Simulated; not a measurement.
# GaBSb2: how the settings move a single-point run

How sensitive is a single-point run of GaBSb2 to its settings? A reference run comes first, then three runs with altered input. The cell is built on a prototype (ordering on zincblende) and needn't be the phase found in nature.

Method: reference: DFT, HSE06, plane waves, PAW.

## 1. Starting point

Symmetry: R3m, No. 160, trigonal system. Conventional cell: a = 4.021 Å, b = 4.021 Å, c = 19.983 Å, α = 90.00°, β = 90.00°, γ = 120.00°. Around B (site symmetry 3m) lie 4 Sb at 2.28 to 2.42 Å. Around Ga (site symmetry 3m) lie 4 Sb at 2.55 to 2.63 Å. Sb (site symmetry 3m) has 3 B at 2.42 Å and 1 Ga at 2.63 Å as nearest neighbours. Sb (site symmetry 3m) has 1 B at 2.28 Å and 3 Ga at 2.55 Å as nearest neighbours.

As a file:

```
B Ga Sb
1.0
     2.01052    1.16078    6.66085
    -2.01052    1.16078    6.66085
     0.00000   -2.32155    6.66085
B Ga Sb
1 1 2
Direct
  0.99903 0.99903 0.99903
  0.49892 0.49892 0.49892
  0.36736 0.36736 0.36736
  0.88469 0.88469 0.88469
```

## 2. The reference run

input.yaml

```yaml
crystal:
  lattice:
    - [2.0105223719, 1.1607756326, 6.6608454664]
    - [-2.0105223719, 1.1607756326, 6.6608454664]
    - [0.0, -2.3215512653, 6.6608454664]
  atoms:
    - { symbol: B, position: [0.9990298534, -0.0009701466, -0.0009701466] }
    - { symbol: Ga, position: [0.4989202954, 0.4989202954, 0.4989202954] }
    - { symbol: Sb, position: [0.3673575981, 0.3673575981, 0.3673575981] }
    - { symbol: Sb, position: [0.8846922531, 0.8846922531, 0.8846922531] }
kpoints:
  mp_grid: { grid: [4, 4, 4] }
hamiltonian:
  xc: hse06
scf:
  occupations: { method: fermi_dirac, width: 0.02 }
  n_extra_bands: 5
output:
  forces: true
  stress: true
  eigenvalues: true
```

On the command line:

```sh
$ dft run input.yaml --threads 4 --pin off --max-ram 3686MiB --backend cpu --events-out ev --progress --plain --runs-dir out
```

## 3. Changed: exchange pbe, correlation pbe, coeff 0.05, omega 0.1

input.yaml, as its differences from that of step 2:

```diff
@@ -13,3 +13,3 @@
 hamiltonian:
-  xc: hse06
+  xc: { exchange: pbe, correlation: pbe, exx: { coeff: 0.05, omega: 0.1 } }
 scf:
```

## 4. Variant: exchange pbe, correlation pbe, coeff 0.35, omega 0.3

input.yaml, as its differences from that of step 2:

```diff
@@ -13,3 +13,3 @@
 hamiltonian:
-  xc: hse06
+  xc: { exchange: pbe, correlation: pbe, exx: { coeff: 0.35, omega: 0.3 } }
 scf:
```

## 5. Changed: dr2_threshold 1.0e-12

input.yaml, as its differences from that of step 2:

```diff
@@ -17,2 +17,4 @@
   n_extra_bands: 5
+  convergence: { dr2_threshold: 1.0e-12 }
+  max_iter: 95
 output:
```

What does the calculation give? Wanted: for each run, ending; energy change; pressure; gap; force.

**Answer**, as computed:

```
                                                    run     ending   energy change  pressure (GPa)  gap (eV)  force (eV/Å)  cycles  time
                                              reference  converged               0            -0.4      0.23          0.10      23  60 s
1: exchange pbe, correlation pbe, coeff 0.05, omega 0.1  converged  not comparable             1.5      0.00          0.24      20  53 s
2: exchange pbe, correlation pbe, coeff 0.35, omega 0.3  converged  not comparable            -0.8      0.28          0.10      25  61 s
                               3: dr2_threshold 1.0e-12  converged    0.0 meV/atom            -0.4      0.23          0.10      31  62 s
```

Residual by cycle in the longest SCF loop of each run; runs are numbered as in the table. The quantity is the density residual dr2, in eV.

```
cycle  reference    run 1    run 2    run 3
    1     0.0075   0.0074  0.00755   0.0075
    2    0.00231  0.00235  0.00231  0.00231
    3     2.6e-4   2.5e-4   2.6e-4   2.6e-4
    4     3.2e-5   3.3e-5   3.3e-5   3.2e-5
    5     2.8e-6   3.3e-6   3.1e-6   2.8e-6
    6     9.7e-7   1.9e-6   4.9e-6   9.7e-7
    8     3.0e-8   1.2e-8   1.8e-8   3.0e-8
    9     2.0e-9   1.7e-9   2.3e-9   2.0e-9
   10    2.4e-10  1.3e-10  1.6e-10  2.4e-10
   11          -        -        -  1.6e-11
   12          -        -        -  4.2e-12
   13          -        -        -  8.4e-13
```

**Reading.** «dr2_threshold 1.0e-12» leaves the energy as it was.

Cost: 4 timed runs behind this (inputs of 4 atoms) took 53 to 62 s of wall time each, on 4 threads of Arm Neoverse N1. For example: HSE06 single point, 60 s. The hosts were shared, so the times are rough. The program was a development build.
